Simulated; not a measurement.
**Zr2BN: from a guess to a relaxed structure**

The task: take a trial cell of Zr2BN to zero force and stress.

Computed with an electronic-structure code (DFT PBE, scalar-relativistic, plane waves, PAW, unless a step's input says otherwise).

### 1 The starting structure

Symmetry: P4/mmm, No. 123, tetragonal system. The conventional cell has a = 3.539 Å, b = 3.539 Å, c = 4.456 Å, α = 90.00°, β = 90.00°, γ = 90.00°. Zr (site symmetry 4/mmm) is surrounded by 2 N at 2.23 Å and 4 Zr at 2.50 Å. Around Zr (site symmetry 4/mmm) lie 2 B at 2.23 Å and 4 Zr at 2.50 Å. B (site symmetry 4/mmm) has 2 Zr at 2.23 Å as nearest neighbours. N (site symmetry 4/mmm) is surrounded by 2 Zr at 2.23 Å.

As a file:

```
CELL_PARAMETERS angstrom
3.53932 0.00000 0.00000
0.00000 3.53932 0.00000
0.00000 0.00000 4.45583
ATOMIC_POSITIONS crystal
Zr 0.00000 0.00000 0.00000
Zr 0.50000 0.50000 0.00000
B 0.50000 0.50000 0.50000
N 0.00000 0.00000 0.50000
```

The cell is invented: random cell by space group and Wyckoff sites (P4/mmm, No. 123). The dimensions are guesses.

### 2 A first look at the guess

The input, input.yaml:

```yaml
crystal:
  lattice:
    - [3.53931969, 0.0, 0.0]
    - [0.0, 3.53931969, 0.0]
    - [0.0, 0.0, 4.45583122]
  atoms:
    - { symbol: Zr, position: [0.0, 0.0, 0.0] }
    - { symbol: Zr, position: [0.5, 0.5, 0.0] }
    - { symbol: B, position: [0.5, 0.5, 0.5] }
    - { symbol: "N", position: [0.0, 0.0, 0.5] }
basis:
  ecutwfc: 420
kpoints:
  mp_grid: { grid: [6, 6, 4] }
hamiltonian:
  xc: pbe
scf:
  occupations: { method: gaussian, width: 0.1 }
  lower_state_search: "off"
output:
  forces: true
  stress: true
  eigenvalues: true
```

Run with:

```console
dft run input.yaml --threads 1 --pin off --max-ram 2560MiB --backend cpu --events-out ev --progress --plain --runs-dir out
```

What it wrote, shortened:

```text
[...]
SCF converged after 6 iterations
Free energy (F): -8899.725782 eV
[...]
E sigma→0 (E₀):  -8899.711550 eV
Entropy (-TS):   -0.028464 eV (-7.116 meV/atom)
Fermi energy:    13.463842 eV
[...]
--- Forces (eV/Å), atoms counted from 1 ---
  atom   1  Zr    -0.00000000     0.00000000     0.00000000
  atom   2  Zr     0.00000000     0.00000000     0.00000000
  atom   3  B      0.00000000     0.00000000     0.00000000
  atom   4  N     -0.00000000     0.00000000     0.00000000
[...]
--- Stress (GPa, compression-positive) ---
       40.194791       0.000000       0.000000
        0.000000      40.194791       0.000000
        0.000000       0.000000      10.518894
  P = ⅓ Tr σ = 30.3028 GPa (303.028 kbar)
--- Band table (eV; the first three rows and the last of 30) ---
  k-point 0: bands = ["-34.9548", "-33.6590", "-14.1054", "-14.1054", "-12.9926", "-11.9303", "-11.0248", "-11.0248", "-0.5050", "7.8179", "8.9159", "10.7960", "11.0141", "11.3422", "11.3422", "11.3939", "13.5891", "13.5891", "15.5748", "17.7248"]
[...]
```

It took 1.9 s on 1 thread of Arm Neoverse V2, shared host; peak memory 0.32 GiB.

From the probe: pressure 30.3 GPa, largest force 0.00 eV/Å, gap on this mesh none (metal). A cheap, loose relaxation comes first.

### 3 A loose first relaxation

input.yaml, as its differences from that of step 2:

```diff
@@ -23 +23,6 @@
   eigenvalues: true
+relax:
+  adjacent_minimum: "off"
+  f_tol: 0.04
+  max_steps: 70
+  cell: { stress_tol: 0.4 }
```

Run with:

```console
dft run input.yaml --threads 1 --pin off --max-ram 2560MiB --backend cpu --events-out ev --progress --plain --runs-dir out
```

What it wrote:

```text
Warning: RAYON_NUM_THREADS=1 ignored (pool sized by the plan → 1); use --threads N
Engine: dft, aarch64-unknown-linux-gnu
Pseudopotentials: kind: paw
Pseudopotential: Zr, paw, valence charge 12, recommended cutoff 420 eV (normal), Zr.paw
Pseudopotential: B, paw, valence charge 3, recommended cutoff 420 eV (normal), B.paw
Pseudopotential: N, paw, valence charge 5, recommended cutoff 420 eV (normal), N.paw
Functional definition: PBE
  parameter kappa = 0.804
  parameter beta = 0.06672455060314922
  exchange = pbe_x(kappa = kappa, mu = beta*pi^2/3)
  correlation = pbe_c(beta = beta)
Crystal: 4 atoms, lattice volume = 55.817 Å³
Basis set: ecut = 420 eV, 1083 PW (Γ), exchange–correlation on 48×48×60 points (8 copies of the dense FFT grid, shifted against one another)
Bands: 20, of which v1, the nominal top of the filled ones, is band 16 counted from 1 (15 counted from 0)
Symmetry: 16 space group operations
Space group: P4/mmm (ITA 123), of the structure as read, at distance tolerance 3.8e-5 Å
k-points: 30 of 144
Non-local potential: Zr, projectors of the file, l = 0: 3, l = 1: 2, l = 2: 2, l = 3: 2
Non-local potential: B, projectors of the file, l = 0: 2, l = 1: 2, l = 2: 1
Non-local potential: N, projectors of the file, l = 0: 2, l = 1: 2, l = 2: 1
PAW form: soft (Blöchl's): semilocal exchange-correlation on the pseudo side does not see the compensation charge
PAW one-centre angular grid: Zr, 590 points (default); XC on 64 Gauss nodes
PAW one-centre angular grid: B, 110 points (default); XC on 64 Gauss nodes
PAW one-centre angular grid: N, 110 points (default); XC on 64 Gauss nodes
Initial density: superposition of atomic densities (neutral atoms: chi_scale 0, normalization atom), corrected by the library's trained network
Initial wavefunctions: pseudopotential atomic-orbital guess
Functional: x = pbe(κ = 0.804, μ = 0.2195149727645171), c = pbe(β = 0.06672455060314922)
SCF iter   1: F=—  HF=-8899.777476 eV  |F-HF|=—  |Δ(HF+E_count)|=         —  Δρ=2.24e-2  dr2=4.29e-1  ethr=1.77e-3  ⟨swp⟩=4.5  Hψ=2678  notcnv=0
preconditioner: auto → Kerker (q_TF=auto, 2.487 Å⁻¹)  [metal: Δε(μ)=0.017 eV  Ē_g=5.434 eV  σ=0.100 eV  W_gap=0.10  n_scr=14 (ndim 8)  ℏωp=19.9 eV  f_vac=0.000  D(μ)=6.11/eV (n_scr^D=82)]
SCF iter   2: F=—  HF=-8899.737572 eV  |F-HF|=—  |Δ(HF+E_count)|=   3.99e-2  Δρ=9.99e-3  dr2=9.58e-2  ethr=1.34e-3  ⟨swp⟩=1.1  Hψ=842  notcnv=0
SCF iter   3: F=—  HF=-8899.725925 eV  |F-HF|=—  |Δ(HF+E_count)|=   1.16e-2  Δρ=1.43e-3  dr2=1.70e-3  ethr=2.99e-4  ⟨swp⟩=1.8  Hψ=652  notcnv=0
SCF iter   4: F=—  HF=-8899.725641 eV  |F-HF|=—  |Δ(HF+E_count)|=   2.84e-4  Δρ=2.35e-4  dr2=1.88e-5  ethr=5.32e-6  ⟨swp⟩=2.1  Hψ=797  notcnv=0
SCF iter   5: F=—  HF=-8899.725782 eV  |F-HF|=—  |Δ(HF+E_count)|=   1.41e-4  Δρ=5.03e-5  dr2=1.32e-6  ethr=5.89e-8  ⟨swp⟩=2.4  Hψ=1014  notcnv=0
SCF iter   6: F=-8899.725782 eV  HF=-8899.725782 eV  |F-HF|=1.58e-8  |Δ(HF+E_count)|=   1.61e-7  Δρ=1.16e-5  dr2=6.45e-8  ethr=3.13e-10  ⟨swp⟩=5.6  Hψ=2691  notcnv=0
SCF 1 converged in 6 iterations: F = -8899.725782 eV  dr2 = 6.45e-8
relax step   1: F+E_penalty+E_count = -8899.72578219 eV  Δ(F+E_penalty+E_count) = +0.000e0 eV  max|allowed force component| = 1.933e-29 eV/Å  Δτ_max = 0.0000 Å  P = +30.303 GPa  Ω = 55.817 Å³  (6 SCF iters, dr2 threshold 1.00e-7 eV, accepted)
Crystal: 4 atoms, lattice volume = 62.018 Å³
Basis set: ecut = 420 eV, 1231 PW (Γ), exchange–correlation on 48×48×60 points (8 copies of the dense FFT grid, shifted against one another)
Initial density: handed on by an earlier stage of this run
Initial wavefunctions: those handed on with the density
SCF iter   1: F=—  HF=-8901.144243 eV  |F-HF|=—  |Δ(HF+E_count)|=         —  Δρ=3.92e-2  dr2=2.89e0  ethr=3.10e-3  ⟨swp⟩=6.8  Hψ=2842  notcnv=0
preconditioner: auto → Kerker (q_TF=auto, 2.443 Å⁻¹)  [metal: Δε(μ)=0.024 eV  Ē_g=5.346 eV  σ=0.100 eV  W_gap=0.14  n_scr=18 (ndim 8)  ℏωp=18.9 eV  f_vac=0.000  D(μ)=5.17/eV (n_scr^D=64)]
SCF iter   2: F=—  HF=-8900.887215 eV  |F-HF|=—  |Δ(HF+E_count)|=   2.57e-1  Δρ=1.81e-2  dr2=7.10e-1  ethr=3.10e-3  ⟨swp⟩=1.2  Hψ=848  notcnv=0
SCF iter   3: F=—  HF=-8900.800619 eV  |F-HF|=—  |Δ(HF+E_count)|=   8.66e-2  Δρ=5.07e-3  dr2=2.55e-2  ethr=2.22e-3  ⟨swp⟩=2.0  Hψ=716  notcnv=0
SCF iter   4: F=—  HF=-8900.797348 eV  |F-HF|=—  |Δ(HF+E_count)|=   3.27e-3  Δρ=3.31e-3  dr2=1.66e-2  ethr=7.97e-5  ⟨swp⟩=2.1  Hψ=963  notcnv=0  defer=1
SCF iter   5: F=—  HF=-8900.795636 eV  |F-HF|=—  |Δ(HF+E_count)|=   1.71e-3  Δρ=9.67e-4  dr2=1.11e-3  ethr=5.17e-5  ⟨swp⟩=1.0  Hψ=607  notcnv=0  defer=1
SCF iter   6: F=—  HF=-8900.795609 eV  |F-HF|=—  |Δ(HF+E_count)|=   2.68e-5  Δρ=2.88e-4  dr2=8.13e-5  ethr=3.48e-6  ⟨swp⟩=2.3  Hψ=748  notcnv=0  defer=1
SCF iter   7: F=—  HF=-8900.795656 eV  |F-HF|=—  |Δ(HF+E_count)|=   4.70e-5  Δρ=7.01e-5  dr2=5.09e-6  ethr=2.54e-7  ⟨swp⟩=1.2  Hψ=605  notcnv=0  defer=1
SCF iter   8: F=-8900.795656 eV  HF=-8900.795656 eV  |F-HF|=1.05e-7  |Δ(HF+E_count)|=   2.17e-7  Δρ=1.21e-5  dr2=1.75e-7  ethr=1.25e-9  ⟨swp⟩=3.4  Hψ=2397  notcnv=0
the search or the solves at the SCF's close seem to have found levels that the self-consistency loop had missed (the run counts 1). By its estimate they hold under 1e-12 electrons; where the run keeps them, the occupations were computed again with them
SCF 2 converged in 8 iterations: F = -8900.795656 eV  dr2 = 1.75e-7
relax step   2: F+E_penalty+E_count = -8900.79565619 eV  Δ(F+E_penalty+E_count) = -1.070e0 eV  max|allowed force component| = 2.564e-30 eV/Å  Δτ_max = 0.0000 Å  P = +14.914 GPa  Ω = 62.018 Å³  energy of the carried Pulay correction = -7.014e-3 eV  (8 SCF iters, dr2 threshold 4.00e-7 eV, accepted)
Crystal: 4 atoms, lattice volume = 67.895 Å³
Basis set: ecut = 420 eV, 1335 PW (Γ), exchange–correlation on 48×48×60 points (8 copies of the dense FFT grid, shifted against one another)
SCF iter   1: F=—  HF=-8901.628556 eV  |F-HF|=—  |Δ(HF+E_count)|=         —  Δρ=3.43e-2  dr2=2.28e0  ethr=3.10e-3  ⟨swp⟩=7.0  Hψ=2871  notcnv=0
preconditioner: auto → Kerker (q_TF=auto, 2.407 Å⁻¹)  [metal: Δε(μ)=0.015 eV  Ē_g=5.074 eV  σ=0.100 eV  W_gap=0.08  n_scr=18 (ndim 8)  ℏωp=18.0 eV  f_vac=0.000  D(μ)=4.00/eV (n_scr^D=40)]
SCF iter   2: F=—  HF=-8901.399160 eV  |F-HF|=—  |Δ(HF+E_count)|=   2.29e-1  Δρ=1.32e-2  dr2=4.08e-1  ethr=3.10e-3  ⟨swp⟩=1.3  Hψ=855  notcnv=0
SCF iter   3: F=—  HF=-8901.347245 eV  |F-HF|=—  |Δ(HF+E_count)|=   5.19e-2  Δρ=4.21e-3  dr2=1.95e-2  ethr=1.28e-3  ⟨swp⟩=1.9  Hψ=698  notcnv=0
SCF iter   4: F=—  HF=-8901.344155 eV  |F-HF|=—  |Δ(HF+E_count)|=   3.09e-3  Δρ=2.48e-3  dr2=7.56e-3  ethr=6.09e-5  ⟨swp⟩=2.0  Hψ=930  notcnv=0  defer=1
SCF iter   5: F=—  HF=-8901.343320 eV  |F-HF|=—  |Δ(HF+E_count)|=   8.35e-4  Δρ=7.57e-4  dr2=5.15e-4  ethr=2.36e-5  ⟨swp⟩=1.0  Hψ=608  notcnv=0  defer=1
SCF iter   6: F=—  HF=-8901.343368 eV  |F-HF|=—  |Δ(HF+E_count)|=   4.83e-5  Δρ=2.42e-4  dr2=5.33e-5  ethr=1.61e-6  ⟨swp⟩=2.5  Hψ=825  notcnv=0  defer=1
SCF iter   7: F=—  HF=-8901.343200 eV  |F-HF|=—  |Δ(HF+E_count)|=   1.68e-4  Δρ=5.10e-5  dr2=1.93e-6  ethr=1.67e-7  ⟨swp⟩=1.7  Hψ=680  notcnv=0  defer=1
SCF iter   8: F=-8901.343200 eV  HF=-8901.343200 eV  |F-HF|=2.88e-8  |Δ(HF+E_count)|=   6.17e-7  Δρ=9.97e-6  dr2=5.80e-8  ethr=1.25e-9  ⟨swp⟩=5.1  Hψ=2589  notcnv=0
SCF 3 converged in 8 iterations: F = -8901.343200 eV  dr2 = 5.80e-8
relax step   3: F+E_penalty+E_count = -8901.34320049 eV  Δ(F+E_penalty+E_count) = -5.475e-1 eV  max|allowed force component| = 1.844e-29 eV/Å  Δτ_max = 0.0000 Å  P = +5.867 GPa  Ω = 67.895 Å³  energy of the carried Pulay correction = -1.293e-2 eV  (8 SCF iters, dr2 threshold 4.00e-7 eV, accepted)
[... 11 lines left out ...]
relax step   4: F+E_penalty+E_count = -8901.53504784 eV  Δ(F+E_penalty+E_count) = -1.918e-1 eV  max|allowed force component| = 2.428e-30 eV/Å  Δτ_max = 0.0000 Å  P = +0.680 GPa  Ω = 73.413 Å³  energy of the carried Pulay correction = -1.790e-2 eV  (7 SCF iters, dr2 threshold 4.00e-7 eV, accepted)
[... 10 lines left out ...]
relax step   5: F+E_penalty+E_count = -8901.53771351 eV  Δ(F+E_penalty+E_count) = -2.666e-3 eV  max|allowed force component| = 1.030e-28 eV/Å  Δτ_max = 0.0000 Å  P = -0.116 GPa  Ω = 74.472 Å³  energy of the carried Pulay correction = -1.881e-2 eV  (6 SCF iters, dr2 threshold 4.00e-7 eV, accepted)
[... 11 lines left out ...]
relax step   6: F+E_penalty+E_count = -8901.63201908 eV  Δ(F+E_penalty+E_count) = -9.431e-2 eV  max|allowed force component| = 9.538e-29 eV/Å  Δτ_max = 0.0000 Å  P = +1.170 GPa  Ω = 74.472 Å³  stress off target by 1.53e0 GPa  SCF on the basis re-selected at this cell (its energy is not comparable with the rows above)  (6 SCF iters)
[... 12 lines left out ...]
relax step   7: F+E_penalty+E_count = -8901.63827643 eV  Δ(F+E_penalty+E_count) = -6.257e-3 eV  max|allowed force component| = 3.944e-31 eV/Å  Δτ_max = 0.0000 Å  P = -0.050 GPa  Ω = 76.121 Å³  energy of the carried Pulay correction = -1.716e-3 eV  (6 SCF iters, dr2 threshold 4.00e-7 eV, accepted)
[... 11 lines left out ...]
relax step   8: F+E_penalty+E_count = -8901.63866714 eV  Δ(F+E_penalty+E_count) = -3.907e-4 eV  max|allowed force component| = 6.972e-29 eV/Å  Δτ_max = 0.0000 Å  P = +0.077 GPa  Ω = 76.273 Å³  energy of the carried Pulay correction = -1.884e-3 eV  (6 SCF iters, dr2 threshold 4.00e-7 eV, accepted)
iter 1 solved again at ethr=7.20e-8 eV; its pass at ethr=3.10e-3 eV (dr2=2.30e-5 eV) is discarded
SCF iter   1: F=—  HF=-8901.640493 eV  |F-HF|=—  |Δ(HF+E_count)|=         —  Δρ=8.32e-5  dr2=1.39e-6  ethr=7.20e-8  ⟨swp⟩=3.0  Hψ=4192  notcnv=0
preconditioner: auto → Kerker (q_TF=auto, 2.361 Å⁻¹)  [metal: Δε(μ)=0.008 eV  Ē_g=4.574 eV  σ=0.100 eV  W_gap=0.04  n_scr=18 (ndim 8)  ℏωp=17.0 eV  f_vac=0.000  D(μ)=4.89/eV (n_scr^D=56)]
SCF iter   2: F=—  HF=-8901.640632 eV  |F-HF|=—  |Δ(HF+E_count)|=   1.39e-4  Δρ=4.12e-5  dr2=2.30e-7  ethr=4.35e-9  ⟨swp⟩=2.0  Hψ=935  notcnv=0
SCF iter   3: F=—  HF=-8901.640634 eV  |F-HF|=—  |Δ(HF+E_count)|=   1.93e-6  Δρ=6.42e-6  dr2=1.44e-8  ethr=7.20e-10  ⟨swp⟩=2.0  Hψ=816  notcnv=0
iter 4 did not close the SCF: its close was put off for the readings that it lacked (scf_convergence_deferred on its scf_iter line)
SCF iter   4: F=-8901.640634 eV  HF=-8901.640634 eV  |F-HF|=1.24e-10  |Δ(HF+E_count)|=   3.04e-8  Δρ=1.34e-6  dr2=1.77e-9  ethr=4.49e-11  ⟨swp⟩=2.0  Hψ=792  notcnv=0
iter 5 did not close the SCF: its close was put off for the readings that it lacked (scf_convergence_deferred on its scf_iter line)
SCF iter   5: F=-8901.640634 eV  HF=-8901.640634 eV  |F-HF|=6.00e-11  |Δ(HF+E_count)|=  6.73e-10  Δρ=4.85e-7  dr2=3.41e-10  ethr=5.53e-12  ⟨swp⟩=2.0  Hψ=714  notcnv=0
SCF iter   6: F=-8901.640634 eV  HF=-8901.640634 eV  |F-HF|=3.64e-12  |Δ(HF+E_count)|=  1.51e-10  Δρ=1.12e-7  dr2=1.06e-11  ethr=1.07e-12  ⟨swp⟩=2.0  Hψ=1842  notcnv=0
SCF 9 converged in 6 iterations: F = -8901.640634 eV  dr2 = 1.06e-11
relax step   9: F+E_penalty+E_count = -8901.64063444 eV  Δ(F+E_penalty+E_count) = -1.967e-3 eV  max|allowed force component| = 9.082e-29 eV/Å  Δτ_max = 0.0000 Å  P = +0.078 GPa  Ω = 76.273 Å³  stress off target by 1.54e-1 GPa  SCF on the basis re-selected at this cell (its energy is not comparable with the rows above)  (6 SCF iters)
basis re-selected at this cell: Δ(F+E_penalty+E_count) = -1.967e-3 eV, ΔP = +0.001 GPa vs the last step (what re-selecting the basis moved, of the pressure what is left beyond the Pulay correction that the steps carried, after the strain that the cell walked since its last selection, with what the two solves' SCF thresholds leave and, on support functions, any second-order correction that the steps lacked; it is no measure of the basis error at this ecutwfc). This SCF's stress stands 1.54e-1 GPa from its target on what of the cell is left free (relax.cell.stress_tol is 4.00e-1 GPa) and its largest allowed force component is 9.08e-29 eV/Å (relax.f_tol is 4.00e-2 eV/Å): within both
SCF converged after 6 iterations
Free energy (F): -8901.640634 eV
Harris-Foulkes:  -8901.640634 eV  (|F-HF|=3.64e-12)
Internal energy: -8901.616158 eV  (E = F + TS)
E sigma→0 (E₀):  -8901.628396 eV
Entropy (-TS):   -0.024476 eV (-6.119 meV/atom)
Fermi energy:    8.802809 eV
--- Per-component energies (eV) ---
  E_band       = -281.707789
  E_kinetic    = 827.916963
  E_local      = -1869.061635  (includes V_loc(G=0)·N_el)
  E_nonlocal   = 224.036022
  E_hartree    = 602.468207
  E_xc         = -409.115333
  E_vxc        = -487.755938  (∫ρ·V_xc dr)
  E_paw        = -6113.115957  (= ΣΔE_a)
  E_vpaw       = -181.779805  (= ΣTr[D̂ρ^β])
  E_aug_tail   = 0.000136  (compensation charges beyond the density's cutoff)
  E_ewald      = -2164.744562
  E_smearing   = -0.024476  (= −TS)
  E_closure    = 0.000000  (closes the sum)
  Σ components = -8901.640634   (vs F -8901.640634, Δ=0.00e0)
--- Forces (eV/Å), atoms counted from 1 ---
  atom   1  Zr     0.00000000     0.00000000     0.00000000
  atom   2  Zr    -0.00000000    -0.00000000    -0.00000000
  atom   3  B     -0.00000000    -0.00000000    -0.00000000
  atom   4  N      0.00000000     0.00000000     0.00000000
  max |Σ_I F_I| component: 9.11e-29 eV/Å
--- Stress (GPa, compression-positive) ---
        0.039627       0.000000      -0.000000
        0.000000       0.039627       0.000000
       -0.000000       0.000000       0.154045
  P = ⅓ Tr σ = 0.0778 GPa (0.778 kbar)
--- Band table (eV; the first three rows and the last of 30) ---
  k-point 0: bands = ["-39.6129", "-39.2885", "-18.0532", "-18.0532", "-17.6674", "-17.4084", "-17.0882", "-17.0882", "-4.0064", "2.7804", "6.2852", "6.6965", "7.4905", "7.4905", "7.7245", "7.7439", "9.6836", "9.6836", "10.7490", "11.6127"]
  k-point 1: bands = ["-39.6126", "-39.2886", "-18.0516", "-18.0516", "-17.6902", "-17.4232", "-17.0872", "-17.0872", "-3.6191", "3.3912", "6.0519", "6.5291", "6.7521", "6.7521", "6.7676", "7.7483", "8.7647", "10.0797", "10.0797", "11.8487"]
  k-point 2: bands = ["-39.6122", "-39.2886", "-18.0500", "-18.0500", "-17.7140", "-17.4365", "-17.0863", "-17.0863", "-3.1715", "4.6532", "4.8045", "6.1908", "6.2920", "6.2920", "6.8421", "6.9873", "7.7723", "9.8138", "9.8138", "13.1514"]
  k-point 29: bands = ["-39.5460", "-39.3505", "-18.2056", "-18.2056", "-17.5876", "-17.5499", "-16.9867", "-16.9867", "-3.0047", "4.9281", "5.1133", "5.1133", "5.3959", "6.6651", "8.1701", "8.1966", "10.0951", "10.0951", "11.5802", "11.5802"]
--- Relaxed structure (7 steps of the walk, 7 accepted, 2 SCFs on fresh bases) ---
  F+E_penalty+E_count = -8901.64063444 eV   max|allowed force component| = 9.082e-29 eV/Å   (the final SCF, on the basis selected at the relaxed cell)
  cell:  # Å, volume = 76.2726 Å³
    - [4.1445980723495275, 1.7836275519342206e-33, 0.0]
    - [1.7836275519342206e-33, 4.1445980723495275, 0.0]
    - [0.0, 0.0, 4.440213390480782]
  atoms:
    - { symbol: Zr, position: [-7.355359326427703e-34, -3.537788875171942e-34, 0.0] }
    - { symbol: Zr, position: [0.49999999999999994, 0.49999999999999994, 0.0] }
    - { symbol: B, position: [0.49999999999999994, 0.49999999999999994, 0.5] }
    - { symbol: N, position: [1.3330941136612981e-33, 1.905862531100889e-34, 0.5] }
```

Wall time 24 s (1 thread of Arm Neoverse V2, shared host); peak memory 0.36 GiB.

The steps of the relaxation:

| step | E - E(step 1) (eV/cell) | largest force component (eV/Å) | pressure (GPa) | volume (Å³) |
| --- | --- | --- | --- | --- |
| 1 | 0.0000 | 0.0000 | 30.30 | 55.82 |
| 2 | -1.0699 | 0.0000 | 14.91 | 62.02 |
| 3 | -1.6174 | 0.0000 | 5.87 | 67.90 |
| 4 | -1.8093 | 0.0000 | 0.68 | 73.41 |
| 5 | -1.8119 | 0.0000 | -0.12 | 74.47 |
| 6 | -1.9062 | 0.0000 | 1.17 | 74.47 |
| 7 | -1.9125 | 0.0000 | -0.05 | 76.12 |
| 8 | -1.9129 | 0.0000 | 0.08 | 76.27 |
| 9 | -1.9149 | 0.0000 | 0.08 | 76.27 |

Step 1 is the start. Steps 6, 9 each repeat the geometry before them on a plane-wave basis chosen anew, so the energy can jump there without any move.

|  | before | after | change |
| --- | --- | --- | --- |
| a (Å) | 3.539 | 4.145 | +17.1 % |
| b (Å) | 3.539 | 4.145 | +17.1 % |
| c (Å) | 4.456 | 4.440 | -0.4 % |
| volume (Å³/atom) | 13.95 | 19.07 | +36.6 % |
| shortest distance (Å) | 2.228 | 2.220 | -0.4 % |
| space group (0.01 Å) | P4/mmm | P4/mmm | same |

Forces and stress were held to the start's 16 operations: a distortion of lower symmetry was not tested.

### 4 Spin check on a coarse mesh

The input, input.yaml:

```yaml
crystal:
  lattice:
    - [4.1445980723, 0.0, 0.0]
    - [0.0, 4.1445980723, 0.0]
    - [0.0, 0.0, 4.4402133905]
  atoms:
    - { symbol: Zr, position: [0.0, 0.0, 0.0], spin: 1.0 }
    - { symbol: Zr, position: [0.5, 0.5, 0.0], spin: 1.0 }
    - { symbol: B, position: [0.5, 0.5, 0.5] }
    - { symbol: "N", position: [0.0, 0.0, 0.5] }
basis:
  ecutwfc: 420
kpoints:
  mp_grid: { grid: [4, 4, 4] }
hamiltonian:
  xc: pbe
scf:
  occupations: { method: gaussian, width: 0.1 }
  lower_state_search: "off"
output:
  forces: true
  stress: true
  eigenvalues: true
  populations: true
magnetization:
  spin_polarized: true
```

Run with:

```console
dft run input.yaml --threads 1 --pin off --max-ram 2560MiB --backend cpu --events-out ev --progress --plain --runs-dir out
```

What it wrote, shortened:

```text
[...]
SCF converged after 18 iterations
Magnetization: 0.3227 μB (16.1614 up, 15.8386 down)
Absolute magnetization: 0.3902 μB (∫|ρ↑−ρ↓|, with the PAW one-centre terms)
Spin contamination: 0.0259 ħ² per cell (⟨S²⟩ above its minimum at these occupations)
Per-site moments (μB) at R_I (Å): [(0.00012468914327190948, 0.9157940117906251), (0.0430429565004861, 0.9157940117906251), (0.16132548896761004, 0.9157940117906251), (-0.024386008799053557, 0.9157940117906251)]
Free energy (F): -8901.658567 eV
[...]
E sigma→0 (E₀):  -8901.649027 eV
Entropy (-TS):   -0.019080 eV (-4.770 meV/atom)
Fermi energy:    8.748024 eV
[...]
--- Forces (eV/Å), atoms counted from 1 ---
  atom   1  Zr    -0.00000000     0.00000000     0.00000000
  atom   2  Zr     0.00000000     0.00000000     0.00000000
  atom   3  B      0.00000000     0.00000000     0.00000000
  atom   4  N     -0.00000000     0.00000000     0.00000000
[...]
--- Stress (GPa, compression-positive) ---
       -0.770410       0.000000       0.000000
        0.000000      -0.770410       0.000000
        0.000000       0.000000       2.570893
  P = ⅓ Tr σ = 0.3434 GPa (3.434 kbar)
--- Band table (eV; the first three rows and the last of 36) ---
  k-point 0 ↑: bands = ["-39.5037", "-39.2282", "-17.9334", "-17.9334", "-17.6741", "-17.3743", "-16.9805", "-16.9805", "-4.0458", "2.5251", "6.3420", "6.8036", "7.4244", "7.4244", "7.6877", "7.8374", "9.6958", "9.6958", "10.4386", "11.4162", "11.4162"]
[...]
--- Löwdin populations: 4 sites ---
  site symbol       q [e]    m [muB]
     0     Zr     11.4215     0.0000
     1     Zr     11.6813     0.0703
     2      B      3.2677     0.2826
     3      N      5.5354    -0.0336
  spilling = 0.002940 (of n_electrons = 32.000000)
```

Run time: 7.7 s. Hardware: 1 thread of Arm Neoverse V2, shared host; peak memory 0.35 GiB.

By site:

| atom | moment in the atom's sphere (μB) | Löwdin electrons |
| --- | --- | --- |
| Zr1 | 0.00 | 11.42 |
| Zr2 | 0.04 | 11.68 |
| B3 | 0.16 | 3.27 |
| N4 | -0.02 | 5.54 |

The same cell is solved with trial moments on Zr. The largest site moment that stays is 0.16 μB and the cell's total 0.32 μB. The workflow keeps spin only above 0.25 μB on a site, so the next run goes without spin, although a moment survived, so a magnetic state may lie a little lower.

(Continued in part 2 of 2.)
